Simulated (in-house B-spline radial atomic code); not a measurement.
# Og²⁷⁺: excited configurations

Wanted: excitation energies of Og²⁷⁺ as differences of total energies (ΔSCF).

Program: in-house B-spline radial atomic code version 1. Level of theory: Dirac-Hartree-Fock, average of configuration, Fermi nucleus, basis-set limit. These are calculated values, not measurements, unless marked.

## Step 1: What is computed

* element: oganesson (Z = 118)
* charge: +27
* electrons: 91
* configuration: [Rn] 5f5
* Hamiltonian: Dirac-Coulomb
* nucleus: Fermi, rms radius 6.135 fm

Outer shells as boxes (Hund's rule):

[Rn] 5f5
```
[Rn] core
5f [↑ ][↑ ][↑ ][↑ ][↑ ][  ][  ]
```

The boxes draw the filling by Hund's rule, which heavy ions in jj coupling don't follow; these runs average over all states of the configuration.

The configuration is taken from the isoelectronic series, and need not be the lowest at this charge.

Input settings:

```ini
Z = 118
electrons = 91.0
configuration = [Rn] 5f5
hamiltonian = dirac
method = hf
spin_polarised = False
nucleus = fermi
rms_radius = 6.1351936736526005
mass_number = 295
atomic_mass = 295.216178
speed_of_light = 137.035999084
```

The reference is known from an earlier run: -54502.359803 hartree in all. Up to eight levels, counted from the top:

```tsv
orbital	occupation	energy (eV)	<r> (bohr)
5p3/2	4	-1309.65	0.4838
5d3/2	4	-1109.65	0.4995
5d5/2	6	-1061.59	0.5195
6s1/2	2	-842.86	0.7288
5f5/2	2.14286	-827.91	0.5450
5f7/2	2.85714	-815.70	0.5542
6p1/2	2	-780.55	0.7460
6p3/2	4	-663.18	0.8663
```

## Step 2: [Rn] 5f4 8g1

The settings differ from step 1 so:

```diff
@@ -2,3 +2,3 @@
 electrons = 91.0
-configuration = [Rn] 5f5
+configuration = [Rn] 5f4 8g1
 hamiltonian = dirac
```

Main fields of the result record, rounded:

```text
{
  "status": "converged",
  "iterations": 9,
  "energy [hartree]": {"total": -54479.401789, "kinetic": 83340.8527614, "nuclear": -153506.529795, "coulomb": 16399.6265483, "exact_exchange": -713.351303756},
  "breit [hartree]": {"gaunt": 109.8338, "retardation": -10.84962, "frequency_dependence": -3.207024},
  "qed [hartree]": {"uehling": -46.86946, "wichmann_kroll": 3.027249},
  "recoil [hartree]": 0.04419019,
  "orbitals [hartree, bohr; first row names the columns]": [
    ["name", "occ", "eps", "<r>"],
    ["1s1/2", 2.0, -8213.2016, 0.0088239],
    ["2s1/2", 2.0, -1747.0462, 0.036123],
    ["2p1/2", 2.0, -1709.8981, 0.027436],
    ["2p3/2", 4.0, -1166.8603, 0.041972],
    ["3s1/2", 2.0, -499.56642, 0.096731],
    ["3p1/2", 2.0, -480.09835, 0.08877],
    ["3p3/2", 4.0, -346.61885, 0.11456],
    ["3d3/2", 4.0, -314.96466, 0.097461],
    ["3d5/2", 6.0, -293.98191, 0.10422],
    ["4s1/2", 2.0, -168.70753, 0.20746],
    ["4p1/2", 2.0, -158.76445, 0.20228],
    ["4p3/2", 4.0, -119.49411, 0.24741],
    ["4d3/2", 4.0, -103.75866, 0.23818],
    ["4d5/2", 6.0, -97.779325, 0.24967],
    ["5s1/2", 2.0, -66.210169, 0.40256],
    ["5p1/2", 2.0, -61.40241, 0.4055],
    ["5p3/2", 4.0, -49.135903, 0.48223],
    ["4f5/2", 6.0, -77.32761, 0.22853],
    ["4f7/2", 8.0, -75.550127, 0.23383],
    ["5d3/2", 4.0, -41.75261, 0.49743],
    ["5d5/2", 6.0, -39.96852, 0.51708],
    ["6s1/2", 2.0, -31.76202, 0.72365],
    ["6p1/2", 2.0, -29.451735, 0.74015],
    ["6p3/2", 4.0, -25.039558, 0.8578],
    ["5f5/2", 1.7143, -31.393668, 0.54077],
    ["5f7/2", 2.2857, -30.937427, 0.54976],
    ["8g7/2", 0.44444, -7.1397355, 2.5799],
    ["8g9/2", 0.55556, -7.1280986, 2.5852]
  ],
  "sum_r [bohr^k]": {"-1": 1302.476, "1": 29.42119, "2": 21.52041},
  "energy_minus_base [hartree]": 22.958014
}
```

It took 2.7 s on 1 thread, shared host.

energy_minus_base is the energy less that of the reference run.

## Step 3: [Rn] 5f4 6d1

The settings differ from step 2 so:

```diff
@@ -2,3 +2,3 @@
 electrons = 91.0
-configuration = [Rn] 5f4 8g1
+configuration = [Rn] 5f4 6d1
 hamiltonian = dirac
```

Results of the run:

```text
{
  "status": "converged",
  "iterations": 9,
  "energy [hartree]": {"total": -54493.4126735, "kinetic": 83354.3412462, "nuclear": -153591.274029, "coulomb": 16457.5599515, "exact_exchange": -714.039842414},
  "breit [hartree]": {"gaunt": 109.8491, "retardation": -10.85238, "frequency_dependence": -3.206845},
  "qed [hartree]": {"uehling": -46.86807, "wichmann_kroll": 3.02716},
  "recoil [hartree]": 0.04419488,
  "orbitals [hartree, bohr; first row names the columns]": [
    ["name", "occ", "eps", "<r>"],
    ["1s1/2", 2.0, -8212.4733, 0.0088239],
    ["2s1/2", 2.0, -1746.3184, 0.036123],
    ["2p1/2", 2.0, -1709.1687, 0.027436],
    ["2p3/2", 4.0, -1166.1359, 0.041972],
    ["3s1/2", 2.0, -498.87198, 0.096734],
    ["3p1/2", 2.0, -479.40027, 0.088774],
    ["3p3/2", 4.0, -345.93276, 0.11457],
    ["3d3/2", 4.0, -314.27148, 0.097466],
    ["3d5/2", 6.0, -293.29197, 0.10422],
    ["4s1/2", 2.0, -168.05348, 0.20748],
    ["4p1/2", 2.0, -158.10988, 0.2023],
    ["4p3/2", 4.0, -118.8488, 0.24744],
    ["4d3/2", 4.0, -103.11343, 0.23822],
    ["4d5/2", 6.0, -97.136555, 0.24971],
    ["5s1/2", 2.0, -65.600816, 0.40269],
    ["5p1/2", 2.0, -60.795594, 0.40563],
    ["5p3/2", 4.0, -48.541576, 0.48253],
    ["4f5/2", 6.0, -76.677284, 0.22859],
    ["4f7/2", 8.0, -74.901051, 0.23389],
    ["5d3/2", 4.0, -41.164749, 0.49788],
    ["5d5/2", 6.0, -39.38457, 0.51763],
    ["6s1/2", 2.0, -31.243862, 0.72599],
    ["6p1/2", 2.0, -28.952019, 0.743],
    ["6p3/2", 4.0, -24.592339, 0.86189],
    ["5f5/2", 1.7143, -30.810735, 0.54195],
    ["5f7/2", 2.2857, -30.356286, 0.55098],
    ["6d3/2", 0.4, -21.511805, 0.91492],
    ["6d5/2", 0.6, -20.920271, 0.94428]
  ],
  "sum_r [bohr^k]": {"-1": 1303.195, "1": 27.81091, "2": 14.98984},
  "energy_minus_base [hartree]": 8.94712948
}
```

Wall time 2.2 s (1 thread, shared host).

## Step 4: [Rn] 5f4 9d1

The settings differ from step 3 so:

```diff
@@ -2,3 +2,3 @@
 electrons = 91.0
-configuration = [Rn] 5f4 6d1
+configuration = [Rn] 5f4 9d1
 hamiltonian = dirac
```

Results of the run:

```text
{
  "status": "converged",
  "iterations": 9,
  "energy [hartree]": {"total": -54479.3783964, "kinetic": 83341.0886882, "nuclear": -153501.276886, "coulomb": 16394.1619442, "exact_exchange": -713.352143304},
  "breit [hartree]": {"gaunt": 109.8383, "retardation": -10.85029, "frequency_dependence": -3.207087},
  "qed [hartree]": {"uehling": -46.86947, "wichmann_kroll": 3.02725},
  "recoil [hartree]": 0.04419071,
  "orbitals [hartree, bohr; first row names the columns]": [
    ["name", "occ", "eps", "<r>"],
    ["1s1/2", 2.0, -8213.2462, 0.0088239],
    ["2s1/2", 2.0, -1747.0938, 0.036123],
    ["2p1/2", 2.0, -1709.9446, 0.027436],
    ["2p3/2", 4.0, -1166.9091, 0.041972],
    ["3s1/2", 2.0, -499.62446, 0.096732],
    ["3p1/2", 2.0, -480.15518, 0.088771],
    ["3p3/2", 4.0, -346.67939, 0.11456],
    ["3d3/2", 4.0, -315.02283, 0.097462],
    ["3d5/2", 6.0, -294.0411, 0.10422],
    ["4s1/2", 2.0, -168.77598, 0.20746],
    ["4p1/2", 2.0, -158.83255, 0.20228],
    ["4p3/2", 4.0, -119.56266, 0.24741],
    ["4d3/2", 4.0, -103.82688, 0.23818],
    ["4d5/2", 6.0, -97.84761, 0.24966],
    ["5s1/2", 2.0, -66.27535, 0.40253],
    ["5p1/2", 2.0, -61.467422, 0.40546],
    ["5p3/2", 4.0, -49.197402, 0.48217],
    ["4f5/2", 6.0, -77.394787, 0.22853],
    ["4f7/2", 8.0, -75.617446, 0.23382],
    ["5d3/2", 4.0, -41.813624, 0.49734],
    ["5d5/2", 6.0, -40.02883, 0.51699],
    ["6s1/2", 2.0, -31.816212, 0.72345],
    ["6p1/2", 2.0, -29.505346, 0.73992],
    ["6p3/2", 4.0, -25.089277, 0.85749],
    ["5f5/2", 1.7143, -31.452561, 0.54063],
    ["5f7/2", 2.2857, -30.996026, 0.54961],
    ["9d3/2", 0.4, -7.177223, 2.8454],
    ["9d5/2", 0.6, -7.0644048, 2.892]
  ],
  "sum_r [bohr^k]": {"-1": 1302.432, "1": 29.70772, "2": 23.14611},
  "energy_minus_base [hartree]": 22.9814066
}
```

Wall time 2.5 s (1 thread, shared host).

## Step 5: Run with [Rn] 5f4 7p1

The settings differ from step 4 so:

```diff
@@ -2,3 +2,3 @@
 electrons = 91.0
-configuration = [Rn] 5f4 9d1
+configuration = [Rn] 5f4 7p1
 hamiltonian = dirac
```

Results of the run:

```text
{
  "status": "converged",
  "iterations": 9,
  "energy [hartree]": {"total": -54488.1596995, "kinetic": 83352.6348885, "nuclear": -153559.414554, "coulomb": 16432.2084763, "exact_exchange": -713.588510653},
  "breit [hartree]": {"gaunt": 109.8553, "retardation": -10.85268, "frequency_dependence": -3.20809},
  "qed [hartree]": {"uehling": -46.87058, "wichmann_kroll": 3.027346},
  "recoil [hartree]": 0.04419325,
  "orbitals [hartree, bohr; first row names the columns]": [
    ["name", "occ", "eps", "<r>"],
    ["1s1/2", 2.0, -8212.7657, 0.008824],
    ["2s1/2", 2.0, -1746.6375, 0.036123],
    ["2p1/2", 2.0, -1709.4846, 0.027436],
    ["2p3/2", 4.0, -1166.4565, 0.041972],
    ["3s1/2", 2.0, -499.18388, 0.096733],
    ["3p1/2", 2.0, -479.71418, 0.088772],
    ["3p3/2", 4.0, -346.24143, 0.11456],
    ["3d3/2", 4.0, -314.58163, 0.097464],
    ["3d5/2", 6.0, -293.60077, 0.10422],
    ["4s1/2", 2.0, -168.3478, 0.20747],
    ["4p1/2", 2.0, -158.40431, 0.20228],
    ["4p3/2", 4.0, -119.13868, 0.24742],
    ["4d3/2", 4.0, -103.39984, 0.2382],
    ["4d5/2", 6.0, -97.421549, 0.24969],
    ["5s1/2", 2.0, -65.867797, 0.40259],
    ["5p1/2", 2.0, -61.060372, 0.40552],
    ["5p3/2", 4.0, -48.798528, 0.48232],
    ["4f5/2", 6.0, -76.966887, 0.22855],
    ["4f7/2", 8.0, -75.189926, 0.23385],
    ["5d3/2", 4.0, -41.413886, 0.49761],
    ["5d5/2", 6.0, -39.630857, 0.51729],
    ["6s1/2", 2.0, -31.451772, 0.72401],
    ["6p1/2", 2.0, -29.143943, 0.74062],
    ["6p3/2", 4.0, -24.743619, 0.85924],
    ["5f5/2", 1.7143, -31.05706, 0.54113],
    ["5f7/2", 2.2857, -30.601291, 0.55014],
    ["7p1/2", 0.33333, -17.145111, 1.2221],
    ["7p3/2", 0.66667, -15.267391, 1.374]
  ],
  "sum_r [bohr^k]": {"-1": 1302.925, "1": 28.17375, "2": 15.91946},
  "energy_minus_base [hartree]": 14.2001035
}
```

Run time: 2.2 s. Hardware: 1 thread, shared host.

## Step 6: Configuration [Xe] 4f14 5d10 5f5 6s2 6p5 8f1

The settings differ from step 5 so:

```diff
@@ -2,3 +2,3 @@
 electrons = 91.0
-configuration = [Rn] 5f4 7p1
+configuration = [Xe] 4f14 5d10 5f5 6s2 6p5 8f1
 hamiltonian = dirac
```

Results of the run:

```text
{
  "status": "converged",
  "iterations": 9,
  "energy [hartree]": {"total": -54484.8610337, "kinetic": 83336.6879907, "nuclear": -153546.577358, "coulomb": 16438.3099244, "exact_exchange": -713.281590722},
  "breit [hartree]": {"gaunt": 109.7899, "retardation": -10.84406, "frequency_dependence": -3.203597},
  "qed [hartree]": {"uehling": -46.86465, "wichmann_kroll": 3.02688},
  "recoil [hartree]": 0.04419929,
  "orbitals [hartree, bohr; first row names the columns]": [
    ["name", "occ", "eps", "<r>"],
    ["1s1/2", 2.0, -8212.8165, 0.0088239],
    ["2s1/2", 2.0, -1746.5692, 0.036122],
    ["2p1/2", 2.0, -1709.4399, 0.027435],
    ["2p3/2", 4.0, -1166.3668, 0.04197],
    ["3s1/2", 2.0, -499.02215, 0.096732],
    ["3p1/2", 2.0, -479.55683, 0.088771],
    ["3p3/2", 4.0, -346.07871, 0.11457],
    ["3d3/2", 4.0, -314.42946, 0.097463],
    ["3d5/2", 6.0, -293.44505, 0.10422],
    ["4s1/2", 2.0, -168.20453, 0.2075],
    ["4p1/2", 2.0, -158.25884, 0.20233],
    ["4p3/2", 4.0, -119.0102, 0.24751],
    ["4d3/2", 4.0, -103.27661, 0.23828],
    ["4d5/2", 6.0, -97.302305, 0.24978],
    ["5s1/2", 2.0, -65.79803, 0.40312],
    ["5p1/2", 2.0, -60.996795, 0.40653],
    ["5p3/2", 4.0, -48.783729, 0.4841],
    ["4f5/2", 6.0, -76.844256, 0.22865],
    ["4f7/2", 8.0, -75.069352, 0.23396],
    ["5d3/2", 4.0, -41.434459, 0.49859],
    ["5d5/2", 6.0, -39.665465, 0.51849],
    ["5f5/2", 2.1429, -31.069946, 0.54312],
    ["5f7/2", 2.8571, -30.620979, 0.55228],
    ["6s1/2", 2.0, -31.464465, 0.72553],
    ["6p1/2", 1.6667, -29.224807, 0.74238],
    ["6p3/2", 3.3333, -24.868681, 0.86047],
    ["8f5/2", 0.42857, -8.3199994, 2.3351],
    ["8f7/2", 0.57143, -8.2687585, 2.3509]
  ],
  "sum_r [bohr^k]": {"-1": 1302.816, "1": 28.96573, "2": 19.78024},
  "energy_minus_base [hartree]": 17.4987693
}
```

It took 2.6 s on 1 thread, shared host.

## Step 7: The excitation energies

| net move | configuration | energy above the reference (eV) | largest <r> (bohr) |
| --- | --- | --- | --- |
| 5f → 6d | [Rn] 5f4 6d1 | 243.46 | 0.944 |
| 5f → 7p | [Rn] 5f4 7p1 | 386.40 | 1.37 |
| 6p → 8f | [Xe] 4f14 5d10 5f5 6s2 6p5 8f1 | 476.17 | 2.35 |
| 5f → 8g | [Rn] 5f4 8g1 | 624.72 | 2.59 |
| 5f → 9d | [Rn] 5f4 9d1 | 625.36 | 2.89 |

Quantum defects of the promoted electron, δ = n − ζ/√(−2ε) with ζ = 28 and ε its orbital energy in hartree:

| promotion | δ |
| --- | --- |
| 5f → 7p | 2.034 |
| 6p → 8f | 1.124 |
| 5f → 8g | 0.587 |
| 5f → 9d | 1.575 |

What this shows: The lowest of them is 5f → 6d at 243.46 eV and the highest 5f → 9d at 625.36 eV. Two partly filled shells share a symmetry and can mix in the average, which may lower the energy, for: 6p → 8f. These are averages over configurations, without correlation, not spectroscopic levels.
